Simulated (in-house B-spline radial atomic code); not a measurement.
# Excited states and polarisability of Ds⁵⁰⁺ by several methods

Aim: excitation energies, oscillator strengths, polarisability and C6 of Ds⁵⁰⁺ by linear response on several mean fields, with the cost of each.

Method: linear response of a closed shell, each method with its own adiabatic kernel; non-relativistic; B-spline basis; no spin-orbit coupling, no double excitations; only terms of natural parity, (−1)^L, with L up to 3 are computed. Code: in-house B-spline radial atomic code version 1.

### Step 1. What is computed

| Quantity | Value |
| --- | --- |
| element | darmstadtium (Z = 110) |
| charge | +50 |
| configuration | [Kr] 4d10 4f14 (from the isoelectronic series) |
| runs | TDHF; PBE; HSE06; LDA (VWN5); B3LYP; BLYP |

Outer shells as boxes (Hund's rule):

Ds⁵⁰⁺
```
[Kr] core
4d [↑↓][↑↓][↑↓][↑↓][↑↓]
4f [↑↓][↑↓][↑↓][↑↓][↑↓][↑↓][↑↓]
```

Rows of excitations, here in order of energy, give L, multiplicity, 0 for full response or 1 for Tamm-Dancoff, hole, particle, weight of that channel, energy (hartree) and multipole strength; threshold is minus the highest occupied level of the method. polarisability lists the dipole (1), quadrupole (2) and octupole (3) values; f_sum adds the dipole strengths of the shells that respond, at most the outer three principal shells; real and imaginary give α at real and imaginary frequencies.

### Step 2. TDHF

Settings of the run:

```ini
Z = 110
electrons = 60.0
configuration = [Kr] 4d10 4f14
hamiltonian = nr
method = hf
box_radius = 2.65
intervals = 51
```

The run is started by

```bash
> python run_td.py task.json out
```

task.json lists these runs, among others, and the program works through them in turn.

Results of the run (chosen fields of its result record, rounded):

```text
{
  "status": "converged",
  "c6 [hartree bohr^6]": 0.003346255,
  "f_sum": 58.928,
  "imaginary [hartree, bohr^3]": {
    "u": [0.0, 10.9, 25.5, 43.7, 72.8, 109.0, 164.0, 255.0, 364.0, 546.0, 911.0, 1820.0],
    "alpha": [0.00840876, 0.00812605, 0.00709669, 0.00554095, 0.00360365, 0.00223026, 0.0012448, 0.000615526, 0.000335727, 0.000163102, 6.32676e-05, 1.68741e-05]
  },
  "real [hartree, bohr^3]": {"omega": [3.75, 9.38, 15.0, 20.6, 26.3, 30.0, 33.8], "alpha": [0.00844384, 0.00863444, 0.00901815, 0.0096636, 0.0107651, 0.0119508, 0.0142989]},
  "excitations": [
    [3, 3, 0, "4f", "5s", 0.999, 28.6687, 0.0],
    [3, 3, 1, "4f", "5s", 0.999, 28.6699, 0.0],
    [3, 1, 0, "4f", "5s", 1.0, 28.7281, 0.010891],
    [3, 1, 1, "4f", "5s", 1.0, 28.7288, 0.010872],
    [2, 3, 0, "4f", "5p", 0.999, 31.6475, 0.0],
    [2, 3, 1, "4f", "5p", 0.999, 31.6493, 0.0],
    [2, 1, 0, "4f", "5p", 0.999, 31.794, 0.085669],
    [2, 1, 1, "4f", "5p", 0.999, 31.7957, 0.085811],
    [1, 3, 0, "4f", "5d", 0.997, 37.1405, 0.0],
    [1, 3, 1, "4f", "5d", 0.998, 37.1431, 0.0],
    [3, 3, 0, "4f", "5d", 0.999, 37.401, 0.0],
    [3, 3, 1, "4f", "5d", 0.999, 37.4022, 0.0],
    [3, 1, 0, "4f", "5d", 0.999, 37.4869, 0.019624],
    [3, 1, 1, "4f", "5d", 0.999, 37.4876, 0.019616],
    [1, 1, 0, "4f", "5d", 0.999, 37.5272, 0.65663],
    [1, 1, 1, "4f", "5d", 0.999, 37.5369, 0.65331],
    [0, 3, 0, "4f", "5f", 0.995, 44.1836, 0.0],
    [0, 3, 1, "4f", "5f", 0.995, 44.1878, 0.0],
    [2, 3, 0, "4f", "5f", 0.994, 44.4956, 0.0],
    [2, 3, 1, "4f", "5f", 0.995, 44.4972, 0.0],
    [2, 1, 0, "4f", "5f", 0.999, 44.7245, 0.17029],
    [2, 1, 1, "4f", "5f", 0.999, 44.7271, 0.17157],
    [2, 3, 0, "4d", "5s", 0.994, 45.8809, 0.0],
    [2, 3, 1, "4d", "5s", 0.994, 45.8818, 0.0],
    [2, 1, 0, "4d", "5s", 0.998, 45.9656, 0.096389],
    [2, 1, 1, "4d", "5s", 0.998, 45.9668, 0.096847],
    [0, 1, 0, "4f", "5f", 0.973, 46.4121, 0.0],
    [0, 1, 1, "4f", "5f", 0.975, 46.5376, 0.0],
    [1, 3, 0, "4d", "5p", 0.994, 48.8135, 0.0],
    [1, 3, 1, "4d", "5p", 0.994, 48.8151, 0.0],
    "... 66 more rows left out ..."
  ],
  "polarisability [au]": {"1": 0.008408758, "2": 0.0009698376, "3": 0.0001550111},
  "threshold [hartree]": 106.4052,
  "highest [hartree]": ["4f", -106.4052],
  "lowest_empty [hartree]": -75.5391,
  "responding_from_n": 2,
  "orbital_gaps [hartree]": {"4f-5s": 30.86612, "4f-5p": 33.96063, "4f-5d": 39.54863, "4f-5f": 46.77503}
}
```

Wall time 3.2 s (1 thread of Intel Xeon 6975P-C (Granite Rapids), shared host); peak memory 0.18 GiB.

The first dipole-allowed state is 4f→5d ¹P, 1021.2 eV (f = 0.657). Without spin-orbit coupling the levels of so heavy an atom are a model. α = 0.008409 bohr³.

The states in eV; those that feel the box are left out:

| state | weight | full (eV) | Tamm-Dancoff (eV) | f |
| --- | --- | --- | --- | --- |
| 4f→5s ³F | 1.00 | 780.11 | 780.15 | - |
| 4f→5s ¹F | 1.00 | 781.73 | 781.75 | - |
| 4f→5p ³D | 1.00 | 861.17 | 861.22 | - |
| 4f→5p ¹D | 1.00 | 865.16 | 865.21 | - |
| 4f→5d ³P | 1.00 | 1010.6 | 1010.7 | - |
| 4f→5d ³F | 1.00 | 1017.7 | 1017.8 | - |
| 4f→5d ¹F | 1.00 | 1020.1 | 1020.1 | - |
| 4f→5d ¹P | 1.00 | 1021.2 | 1021.4 | 0.657 |
| 4f→5f ³S | 0.99 | 1202.3 | 1202.4 | - |
| 4f→5f ³D | 0.99 | 1210.8 | 1210.8 | - |
| 4f→5f ¹D | 1.00 | 1217.0 | 1217.1 | - |
| 4d→5s ³D | 0.99 | 1248.5 | 1248.5 | - |
| 4d→5s ¹D | 1.00 | 1250.8 | 1250.8 | - |
| 4f→5f ¹S | 0.97 | 1262.9 | 1266.4 | - |

### Step 3. PBE

Changes to the settings of step 2:

```diff
@@ -4,3 +4,3 @@
 hamiltonian = nr
-method = hf
+method = pbe,pbe
 box_radius = 2.65
```

Result record:

```text
{
  "status": "converged",
  "c6 [hartree bohr^6]": 0.003381815,
  "f_sum": 58.9272,
  "excitations": [
    [3, 3, 0, "4f", "5s", 1.0, 27.7725, 0.0],
    [3, 3, 1, "4f", "5s", 1.0, 27.7728, 0.0],
    [3, 1, 0, "4f", "5s", 1.0, 27.8254, 0.009703],
    [3, 1, 1, "4f", "5s", 1.0, 27.8257, 0.0096892],
    [2, 3, 0, "4f", "5p", 1.0, 30.8027, 0.0],
    [2, 3, 1, "4f", "5p", 1.0, 30.8031, 0.0],
    [2, 1, 0, "4f", "5p", 1.0, 30.9346, 0.076697],
    [2, 1, 1, "4f", "5p", 1.0, 30.936, 0.076782],
    [1, 3, 0, "4f", "5d", 1.0, 36.3344, 0.0],
    [1, 3, 1, "4f", "5d", 1.0, 36.3352, 0.0],
    [3, 3, 0, "4f", "5d", 1.0, 36.3817, 0.0],
    [3, 3, 1, "4f", "5d", 1.0, 36.382, 0.0],
    "... 84 more rows left out ..."
  ],
  "polarisability [au]": {"1": 0.008479059, "2": 0.0009837011, "3": 0.0001583109},
  "threshold [hartree]": 104.4965,
  "highest [hartree]": ["4f", -104.4965],
  "lowest_empty [hartree]": -76.6899,
  "orbital_gaps [hartree]": {"4f-5s": 27.8066, "4f-5p": 30.85996, "4f-5d": 36.42686, "4f-5f": 43.66343}
}
```

Wall time 1.7 s (1 thread of Intel Xeon 6975P-C (Granite Rapids), shared host); peak memory 0.19 GiB.

Lowest ¹P state: 4f→5d ¹P at 998.12 eV, oscillator strength 0.579. Without spin-orbit coupling the levels of so heavy an atom are a model. α = 0.008479 bohr³.

### Step 4. HSE06

Changes to the settings of step 3:

```diff
@@ -4,3 +4,3 @@
 hamiltonian = nr
-method = pbe,pbe
+method = hse06
 box_radius = 2.65
```

Result record:

```text
{
  "status": "converged",
  "c6 [hartree bohr^6]": 0.003372833,
  "f_sum": 58.9273,
  "excitations": [
    [3, 3, 0, "4f", "5s", 1.0, 28.0039, 0.0],
    [3, 3, 1, "4f", "5s", 1.0, 28.0043, 0.0],
    [3, 1, 0, "4f", "5s", 1.0, 28.0581, 0.009996],
    [3, 1, 1, "4f", "5s", 1.0, 28.0583, 0.0099802],
    [2, 3, 0, "4f", "5p", 1.0, 31.0251, 0.0],
    [2, 3, 1, "4f", "5p", 1.0, 31.0257, 0.0],
    [2, 1, 0, "4f", "5p", 1.0, 31.1599, 0.078971],
    [2, 1, 1, "4f", "5p", 1.0, 31.1612, 0.079058],
    "... 88 more rows left out ..."
  ],
  "polarisability [au]": {"1": 0.008461124, "2": 0.0009800242, "3": 0.0001574192},
  "threshold [hartree]": 104.9749,
  "highest [hartree]": ["4f", -104.9749],
  "lowest_empty [hartree]": -76.4267,
  "orbital_gaps [hartree]": {"4f-5s": 28.54815, "4f-5p": 31.61493, "4f-5d": 37.18958, "4f-5f": 44.42415}
}
```

Wall time 3.7 s (1 thread of Intel Xeon 6975P-C (Granite Rapids), shared host); peak memory 0.19 GiB.

Lowest ¹P state: 4f→5d ¹P at 1004.2 eV, oscillator strength 0.599. Without spin-orbit coupling the levels of so heavy an atom are a model. α = 0.008461 bohr³.

### Step 5. LDA (VWN5)

Changes to the settings of step 4:

```diff
@@ -4,3 +4,3 @@
 hamiltonian = nr
-method = hse06
+method = lda,vwn
 box_radius = 2.65
```

Result record:

```text
{
  "status": "converged",
  "c6 [hartree bohr^6]": 0.003383111,
  "f_sum": 58.9276,
  "excitations": [
    [3, 3, 0, "4f", "5s", 1.0, 27.8419, 0.0],
    [3, 3, 1, "4f", "5s", 1.0, 27.8421, 0.0],
    [3, 1, 0, "4f", "5s", 1.0, 27.8928, 0.0096959],
    [3, 1, 1, "4f", "5s", 1.0, 27.8931, 0.0096837],
    [2, 3, 0, "4f", "5p", 1.0, 30.8611, 0.0],
    [2, 3, 1, "4f", "5p", 1.0, 30.8614, 0.0],
    [2, 1, 0, "4f", "5p", 1.0, 30.9904, 0.076756],
    [2, 1, 1, "4f", "5p", 1.0, 30.992, 0.076844],
    "... 88 more rows left out ..."
  ],
  "polarisability [au]": {"1": 0.008481238, "2": 0.0009840524, "3": 0.000158302},
  "threshold [hartree]": 104.4982,
  "highest [hartree]": ["4f", -104.4982],
  "lowest_empty [hartree]": -76.62664,
  "orbital_gaps [hartree]": {"4f-5s": 27.87155, "4f-5p": 30.91418, "4f-5d": 36.47006, "4f-5f": 43.69765}
}
```

Wall time 1.6 s (1 thread of Intel Xeon 6975P-C (Granite Rapids), shared host); peak memory 0.19 GiB.

The first dipole-allowed state is 4f→5d ¹P, 999.30 eV (f = 0.582). Without spin-orbit coupling the levels of so heavy an atom are a model. α = 0.008481 bohr³.

### Step 6. B3LYP

Changes to the settings of step 5:

```diff
@@ -4,3 +4,3 @@
 hamiltonian = nr
-method = lda,vwn
+method = b3lyp
 box_radius = 2.65
```

Result record:

```text
{
  "status": "converged",
  "c6 [hartree bohr^6]": 0.003375137,
  "f_sum": 58.9274,
  "excitations": [
    [3, 3, 0, "4f", "5s", 1.0, 27.8716, 0.0],
    [3, 3, 1, "4f", "5s", 1.0, 27.872, 0.0],
    [3, 1, 0, "4f", "5s", 1.0, 27.9343, 0.0098513],
    [3, 1, 1, "4f", "5s", 1.0, 27.9346, 0.0098544],
    [2, 3, 0, "4f", "5p", 1.0, 30.8789, 0.0],
    [2, 3, 1, "4f", "5p", 1.0, 30.8795, 0.0],
    [2, 1, 0, "4f", "5p", 1.0, 31.0282, 0.077637],
    [2, 1, 1, "4f", "5p", 1.0, 31.0296, 0.077838],
    "... 88 more rows left out ..."
  ],
  "polarisability [au]": {"1": 0.008466227, "2": 0.0009814374, "3": 0.0001578159},
  "threshold [hartree]": 104.8865,
  "highest [hartree]": ["4f", -104.8865],
  "lowest_empty [hartree]": -76.54622,
  "orbital_gaps [hartree]": {"4f-5s": 28.34029, "4f-5p": 31.38955, "4f-5d": 36.9403, "4f-5f": 44.15631}
}
```

It took 2.9 s on 1 thread of Intel Xeon 6975P-C (Granite Rapids), shared host; peak memory 0.19 GiB.

The first dipole-allowed state is 4f→5d ¹P, 1000.3 eV (f = 0.584). Without spin-orbit coupling the levels of so heavy an atom are a model. α = 0.008466 bohr³.

### Step 7. BLYP

Changes to the settings of step 6:

```diff
@@ -4,3 +4,3 @@
 hamiltonian = nr
-method = b3lyp
+method = b88,lyp
 box_radius = 2.65
```

Result record:

```text
{
  "status": "converged",
  "c6 [hartree bohr^6]": 0.003382844,
  "f_sum": 58.9272,
  "excitations": [
    [3, 3, 0, "4f", "5s", 1.0, 27.6618, 0.0],
    [3, 3, 1, "4f", "5s", 1.0, 27.6621, 0.0],
    [3, 1, 0, "4f", "5s", 1.0, 27.726, 0.0096112],
    [3, 1, 1, "4f", "5s", 1.0, 27.7263, 0.0096174],
    [2, 3, 0, "4f", "5p", 1.0, 30.6751, 0.0],
    [2, 3, 1, "4f", "5p", 1.0, 30.6756, 0.0],
    [2, 1, 0, "4f", "5p", 1.0, 30.8263, 0.075731],
    [2, 1, 1, "4f", "5p", 1.0, 30.8278, 0.075935],
    [1, 3, 0, "4f", "5d", 1.0, 36.1809, 0.0],
    [1, 3, 1, "4f", "5d", 1.0, 36.1818, 0.0],
    [3, 3, 0, "4f", "5d", 1.0, 36.2318, 0.0],
    [3, 3, 1, "4f", "5d", 1.0, 36.2323, 0.0],
    [3, 1, 0, "4f", "5d", 1.0, 36.3281, 0.018021],
    [3, 1, 1, "4f", "5d", 1.0, 36.3286, 0.018063],
    [1, 1, 0, "4f", "5d", 0.999, 36.5571, 0.56693],
    [1, 1, 1, "4f", "5d", 0.999, 36.5671, 0.5634],
    "... 80 more rows left out ..."
  ],
  "polarisability [au]": {"1": 0.008481583, "2": 0.0009845847, "3": 0.0001585902},
  "threshold [hartree]": 104.4756,
  "highest [hartree]": ["4f", -104.4756],
  "lowest_empty [hartree]": -76.77456,
  "orbital_gaps [hartree]": {"4f-5s": 27.70105, "4f-5p": 30.73983, "4f-5d": 36.28229, "4f-5f": 43.49652}
}
```

Wall time 2.5 s (1 thread of Intel Xeon 6975P-C (Granite Rapids), shared host); peak memory 0.19 GiB.

The first dipole-allowed state is 4f→5d ¹P, 994.77 eV (f = 0.567). Without spin-orbit coupling the levels of so heavy an atom are a model. α = 0.008482 bohr³.

### Step 8. Results

```tsv
run	threshold (eV)	4f→5d ¹P (eV)	4f→5d ³P, Tamm-Dancoff (eV)	α (bohr³)	C6 (hartree bohr⁶)	time
TDHF	2895.4	1021.2	1010.7	0.008409	0.003346	3.2 s
PBE	2843.5	998.12	988.73	0.008479	0.003382	1.7 s
HSE06	2856.5	1004.2	994.61	0.008461	0.003373	3.7 s
LDA (VWN5)	2843.5	999.30	989.99	0.008481	0.003383	1.6 s
B3LYP	2854.1	1000.3	990.07	0.008466	0.003375	2.9 s
BLYP	2842.9	994.77	984.56	0.008482	0.003383	2.5 s
```

What this shows: α runs from 0.00841 (TDHF) to 0.00848 bohr³ (BLYP). The semilocal functionals put the threshold at 2842.9 to 2843.5 eV, under Hartree-Fock's 2895.4 eV, through self-interaction. The dearest run, HSE06, took 2.3 times as long as LDA (VWN5). Relativity is absent, so for an element this heavy the values are those of a model, not of the real ion. Spin-orbit coupling is so strong here that each real term splits widely.
